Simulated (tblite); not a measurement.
**SiNH4TeF (SMILES N[SiH](F)[TeH]), step by step**

We compute energy and forces (GFN1-xTB), then energy and forces (GFN1-xTB), then energy and gradient (GFN1-xTB) of SiNH4TeF. The setting varied is the electronic temperature. 

Program for the calculation: tblite 0.8.0.

5 further runs of the same task are left out: 1 that didn't finish, 4 set aside as unsound or not needed.

### 1 The structure to begin with

The species is SiNH4TeF (8 atoms), meant as a singlet with charge 0. As SMILES, `N[SiH](F)[TeH]`. The shape comes from GFN2-xTB, which is rough for such elements, and wasn't checked as a minimum. This is one conformer, not always the lowest.

Bond lengths: N1–Si2 1.713 Å, Si2–F3 1.614 Å, Si2–Te4 2.482 Å, N1–H5 1.005 Å, N1–H6 1.004 Å, Si2–H7 1.452 Å, Te4–H8 1.641 Å. Angles: N1–Si2–F3 103.0°, N1–Si2–Te4 113.0°, F3–Si2–Te4 110.4°, N1–Si2–H7 109.4°, F3–Si2–H7 103.5°, Te4–Si2–H7 116.3°, Si2–N1–H5 118.5°, Si2–N1–H6 121.0°, Si2–Te4–H8 91.4°, H5–N1–H6 110.9°.

### 2 Energy and gradient at GFN1-xTB (electronic temperature 50 K) (run 1)

File xtb_job.py:

```python
# GFN1-xTB energy and gradient
import json
import numpy as np
from tblite.interface import Calculator

symbols = ["N", "Si", "F", "Te", "H", "H", "H", "H"]
numbers = np.array([7, 14, 9, 52, 1, 1, 1, 1])
positions = np.array([  # bohr
    [-0.453742, 2.813273, -0.445900],
    [0.804286, -0.114631, 0.124741],
    [1.970625, -0.899377, -2.581630],
    [-2.405168, -3.251028, 1.491145],
    [-0.871693, 3.286479, -2.237795],
    [-1.679324, 3.604086, 0.766322],
    [3.018138, 0.138725, 1.726737],
    [-0.383123, -5.577527, 1.156380],
])

calc = Calculator("GFN1-xTB", numbers, positions, charge=0, uhf=0)
calc.set("temperature", 50 * 3.166811563e-6)  # kelvin to hartree
wfn = calc.singlepoint()

print(f"E(total): {wfn.get('energy') * 627.5095:.8f} kcal/mol")
eps = np.atleast_2d(wfn.get("orbital-energies")) * 27.211386
occ = np.atleast_2d(wfn.get("orbital-occupations"))
filled = occ.sum(axis=0) if eps.shape[0] == 1 else occ[0]
homo = np.nonzero(filled > 0.5)[0].max()
print("  MO   occupation   energy/eV")
for i in range(max(0, homo - 4), min(eps.shape[1], homo + 5)):
    print(f"{i + 1:4d} {filled[i]:10.4f} {eps[0, i]:12.4f}")
mu = wfn.get("dipole") * 2.541746
print(f"dipole: {np.linalg.norm(mu):.4f} D, components " + " ".join(f"{c:.4f}" for c in mu))
q = wfn.get("charges")
g = wfn.get("gradient")
print("atom     charge      dE/dx        dE/dy        dE/dz   (Eh/bohr)")
for i, s in enumerate(symbols):
    print(f"{s:<2}{i + 1:<3} {q[i]:9.4f} {g[i, 0]:12.7f} {g[i, 1]:12.7f} {g[i, 2]:12.7f}")
print(f"gradient norm {np.linalg.norm(g):.6f} Eh/bohr")
out = {k: np.asarray(wfn.get(k)).tolist() for k in ("energy", "gradient", "charges", "dipole", "orbital-energies", "orbital-occupations")}
out.update(symbols=symbols, positions=(positions * 0.529177210903).tolist())
json.dump(out, open("results.json", "w"))
```

Command:

```console
$ python xtb_job.py
```

Log:

```text
------------------------------------------------------------
  cycle        total energy    energy error   density error
------------------------------------------------------------
      1     -16.21394325697  -1.6302902E+01   5.2379245E-01
      2     -16.28432959951  -7.0386343E-02   2.7436747E-01
      3     -16.28635146091  -2.0218614E-03   7.1285971E-02
      4     -16.28661729180  -2.6583089E-04   2.4096043E-02
      5     -16.28726989367  -6.5260186E-04   6.1748487E-03
      6     -16.28732187098  -5.1977310E-05   1.9549717E-03
      7     -16.28732628694  -4.4159600E-06   1.1872765E-03
      8     -16.28733019145  -3.9045114E-06   1.5866290E-04
      9     -16.28733025255  -6.1097925E-08   4.4694021E-05
     10     -16.28733025770  -5.1566111E-09   7.5825862E-06
------------------------------------------------------------

 total:                                   0.010 sec
E(total): -10220.45446635 kcal/mol
  MO   occupation   energy/eV
   9     2.0000     -12.9506
  10     2.0000     -12.5649
  11     2.0000     -11.6131
  12     2.0000     -10.6550
  13     2.0000      -9.9615
  14     0.0000      -4.8975
  15     0.0000      -4.1848
  16     0.0000      -3.2356
  17     0.0000      -3.0824
dipole: 2.5219 D, components -2.0324 1.1890 0.9032
atom     charge      dE/dx        dE/dy        dE/dz   (Eh/bohr)
N 1     -0.4907    0.0044875    0.0065295   -0.0022639
Si2      0.4016   -0.0022021    0.0136004    0.0038768
F 3     -0.2596    0.0010908   -0.0011208   -0.0071265
Te4     -0.0523   -0.0066453   -0.0069153    0.0024179
H 5      0.2164    0.0006658   -0.0055293    0.0006818
H 6      0.2008    0.0006408   -0.0069263    0.0009240
H 7     -0.0592    0.0018183   -0.0003723    0.0016869
H 8      0.0431    0.0001441    0.0007342   -0.0001969
gradient norm 0.022615 Eh/bohr
```

It took 0.43 s on 1 thread of Intel Xeon at 2.50GHz (Skylake/Cascade Lake), shared host; peak memory 0.11 GiB.

### 3 Energy and forces at GFN1-xTB (run 2)

File xtb_job.py:

```python
# GFN1-xTB energy and gradient
import json
import numpy as np
from tblite.interface import Calculator

symbols = ["N", "Si", "F", "Te", "H", "H", "H", "H"]
numbers = np.array([7, 14, 9, 52, 1, 1, 1, 1])
positions = np.array([  # bohr
    [-0.453742, 2.813273, -0.445900],
    [0.804286, -0.114631, 0.124741],
    [1.970625, -0.899377, -2.581630],
    [-2.405168, -3.251028, 1.491145],
    [-0.871693, 3.286479, -2.237795],
    [-1.679324, 3.604086, 0.766322],
    [3.018138, 0.138725, 1.726737],
    [-0.383123, -5.577527, 1.156380],
])

tb = Calculator("GFN1-xTB", numbers, positions, charge=0, uhf=0)
tb.set("temperature", 300 * 3.166811563e-6)
sp = tb.singlepoint()

print(f"total energy: {sp.get('energy') * 27.211386:.8f} eV")
eps = np.atleast_2d(sp.get("orbital-energies")) * 27.211386
occ = np.atleast_2d(sp.get("orbital-occupations"))
filled = occ.sum(axis=0) if eps.shape[0] == 1 else occ[0]
homo = np.nonzero(filled > 0.5)[0].max()
print("  MO   occupation   energy/eV")
for i in range(max(0, homo - 4), min(eps.shape[1], homo + 5)):
    print(f"{i + 1:4d} {filled[i]:10.4f} {eps[0, i]:12.4f}")
mu = sp.get("dipole") * 2.541746
print(f"Dipole moment: {np.linalg.norm(mu):.4f} D, components " + " ".join(f"{c:.4f}" for c in mu))
q = sp.get("charges")
g = sp.get("gradient")
print("atom     charge      dE/dx        dE/dy        dE/dz   (Eh/bohr)")
for i, s in enumerate(symbols):
    print(f"{s:<2}{i + 1:<3} {q[i]:9.4f} {g[i, 0]:12.7f} {g[i, 1]:12.7f} {g[i, 2]:12.7f}")
print(f"gradient norm {np.linalg.norm(g):.6f} Eh/bohr")
out = {k: np.asarray(sp.get(k)).tolist() for k in ("energy", "gradient", "charges", "dipole", "orbital-energies", "orbital-occupations")}
out.update(symbols=symbols, positions=(positions * 0.529177210903).tolist())
json.dump(out, open("results.json", "w"))
```

Command:

```console
$ python xtb_job.py
```

Log:

```text
------------------------------------------------------------
  cycle        total energy    energy error   density error
------------------------------------------------------------
      1     -16.21394325697  -1.6302902E+01   5.2379245E-01
      2     -16.28432959951  -7.0386343E-02   2.7436747E-01
      3     -16.28635146091  -2.0218614E-03   7.1285971E-02
      4     -16.28661729180  -2.6583089E-04   2.4096043E-02
      5     -16.28726989367  -6.5260186E-04   6.1748487E-03
      6     -16.28732187098  -5.1977310E-05   1.9549717E-03
      7     -16.28732628694  -4.4159600E-06   1.1872765E-03
      8     -16.28733019145  -3.9045114E-06   1.5866290E-04
      9     -16.28733025255  -6.1097925E-08   4.4694021E-05
     10     -16.28733025770  -5.1566111E-09   7.5825862E-06
------------------------------------------------------------

 total:                                   0.011 sec
total energy: -443.20083055 eV
  MO   occupation   energy/eV
   9     2.0000     -12.9506
  10     2.0000     -12.5649
  11     2.0000     -11.6131
  12     2.0000     -10.6550
  13     2.0000      -9.9615
  14     0.0000      -4.8975
  15     0.0000      -4.1848
  16     0.0000      -3.2356
  17     0.0000      -3.0824
Dipole moment: 2.5219 D, components -2.0324 1.1890 0.9032
atom     charge      dE/dx        dE/dy        dE/dz   (Eh/bohr)
N 1     -0.4907    0.0044875    0.0065295   -0.0022639
Si2      0.4016   -0.0022021    0.0136004    0.0038768
F 3     -0.2596    0.0010908   -0.0011208   -0.0071265
Te4     -0.0523   -0.0066453   -0.0069153    0.0024179
H 5      0.2164    0.0006658   -0.0055293    0.0006818
H 6      0.2008    0.0006408   -0.0069263    0.0009240
H 7     -0.0592    0.0018183   -0.0003723    0.0016869
H 8      0.0431    0.0001441    0.0007342   -0.0001969
gradient norm 0.022615 Eh/bohr
```

It took 0.43 s on 1 thread of Intel Xeon at 2.50GHz (Skylake/Cascade Lake), shared host; peak memory 0.11 GiB.

### 4 Energy and gradient at GFN1-xTB (electronic temperature 1000 K) (run 3)

File script.py:

```python
import json
import numpy as np
from tblite.interface import Calculator

symbols = ["N", "Si", "F", "Te", "H", "H", "H", "H"]
numbers = np.array([7, 14, 9, 52, 1, 1, 1, 1])
positions = np.array([  # bohr
    [-0.453742, 2.813273, -0.445900],
    [0.804286, -0.114631, 0.124741],
    [1.970625, -0.899377, -2.581630],
    [-2.405168, -3.251028, 1.491145],
    [-0.871693, 3.286479, -2.237795],
    [-1.679324, 3.604086, 0.766322],
    [3.018138, 0.138725, 1.726737],
    [-0.383123, -5.577527, 1.156380],
])

calc = Calculator("GFN1-xTB", numbers, positions, charge=0, uhf=0)
calc.set("temperature", 1000 * 3.166811563e-6)  # kelvin to hartree
res = calc.singlepoint()

print(f"Energy: {res.get('energy'):.8f} Eh")
eps = np.atleast_2d(res.get("orbital-energies")) * 27.211386
occ = np.atleast_2d(res.get("orbital-occupations"))
filled = occ.sum(axis=0) if eps.shape[0] == 1 else occ[0]
homo = np.nonzero(filled > 0.5)[0].max()
print(f"HOMO {eps[0, homo]:.4f} eV")
if homo + 1 < eps.shape[1]:
    print(f"LUMO {eps[0, homo + 1]:.4f} eV, gap {eps[0, homo + 1] - eps[0, homo]:.4f} eV")
mu = res.get("dipole") * 2.541746
print(f"dipole: {np.linalg.norm(mu):.4f} D, components " + " ".join(f"{c:.4f}" for c in mu))
q = res.get("charges")
g = res.get("gradient")
print("atom     charge      dE/dx        dE/dy        dE/dz   (Eh/bohr)")
for i, s in enumerate(symbols):
    print(f"{s:<2}{i + 1:<3} {q[i]:9.4f} {g[i, 0]:12.7f} {g[i, 1]:12.7f} {g[i, 2]:12.7f}")
print(f"gradient norm {np.linalg.norm(g):.6f} Eh/bohr")
out = {k: np.asarray(res.get(k)).tolist() for k in ("energy", "gradient", "charges", "dipole", "orbital-energies", "orbital-occupations")}
out.update(symbols=symbols, positions=(positions * 0.529177210903).tolist())
json.dump(out, open("results.json", "w"))
```

Command:

```console
$ python script.py
```

Log:

```text
------------------------------------------------------------
  cycle        total energy    energy error   density error
------------------------------------------------------------
      1     -16.21394325697  -1.6302902E+01   5.2379245E-01
      2     -16.28432959951  -7.0386343E-02   2.7436747E-01
      3     -16.28635146091  -2.0218614E-03   7.1285971E-02
      4     -16.28661729180  -2.6583089E-04   2.4096043E-02
      5     -16.28726989367  -6.5260186E-04   6.1748487E-03
      6     -16.28732187098  -5.1977310E-05   1.9549717E-03
      7     -16.28732628694  -4.4159600E-06   1.1872765E-03
      8     -16.28733019145  -3.9045114E-06   1.5866290E-04
      9     -16.28733025255  -6.1097925E-08   4.4694021E-05
     10     -16.28733025770  -5.1566147E-09   7.5825862E-06
------------------------------------------------------------

 total:                                   0.027 sec
Energy: -16.28733026 Eh
HOMO -9.9615 eV
LUMO -4.8975 eV, gap 5.0640 eV
dipole: 2.5219 D, components -2.0324 1.1890 0.9032
atom     charge      dE/dx        dE/dy        dE/dz   (Eh/bohr)
N 1     -0.4907    0.0044875    0.0065295   -0.0022639
Si2      0.4016   -0.0022021    0.0136004    0.0038768
F 3     -0.2596    0.0010908   -0.0011208   -0.0071265
Te4     -0.0523   -0.0066453   -0.0069153    0.0024179
H 5      0.2164    0.0006658   -0.0055293    0.0006818
H 6      0.2008    0.0006408   -0.0069263    0.0009240
H 7     -0.0592    0.0018183   -0.0003723    0.0016869
H 8      0.0431    0.0001441    0.0007342   -0.0001969
gradient norm 0.022615 Eh/bohr
```

Wall time 0.58 s (1 thread of Intel Xeon at 2.50GHz (Skylake/Cascade Lake), shared host); peak memory 0.11 GiB.

### 5 Summary of results

| quantity | value |
| --- | --- |
| run 1, GFN1-xTB: total energy | -16.28733 Eh |
| run 1, GFN1-xTB: dipole moment | 2.52 D |
| run 1, GFN1-xTB: HOMO energy | -9.96 eV |
| run 1, GFN1-xTB: LUMO energy | -4.90 eV |
| run 1, GFN1-xTB: HOMO–LUMO gap | 5.06 eV |
| run 1, GFN1-xTB: largest force on an atom | 0.736 eV/Å |

In words: Mulliken charges (run 1, GFN1-xTB) run from -0.49 on N1 to +0.40 on Si2. The largest force (run 3, GFN1-xTB) is 0.74 eV/Å: the shape isn't a stationary point for this species at this level. The largest force (run 2, GFN1-xTB) is 0.74 eV/Å: the shape isn't a stationary point for this species at this level. The largest force (run 1, GFN1-xTB) is 0.74 eV/Å: the shape isn't a stationary point for this species at this level. Mulliken charges (run 3, GFN1-xTB) run from -0.49 on N1 to +0.40 on Si2.
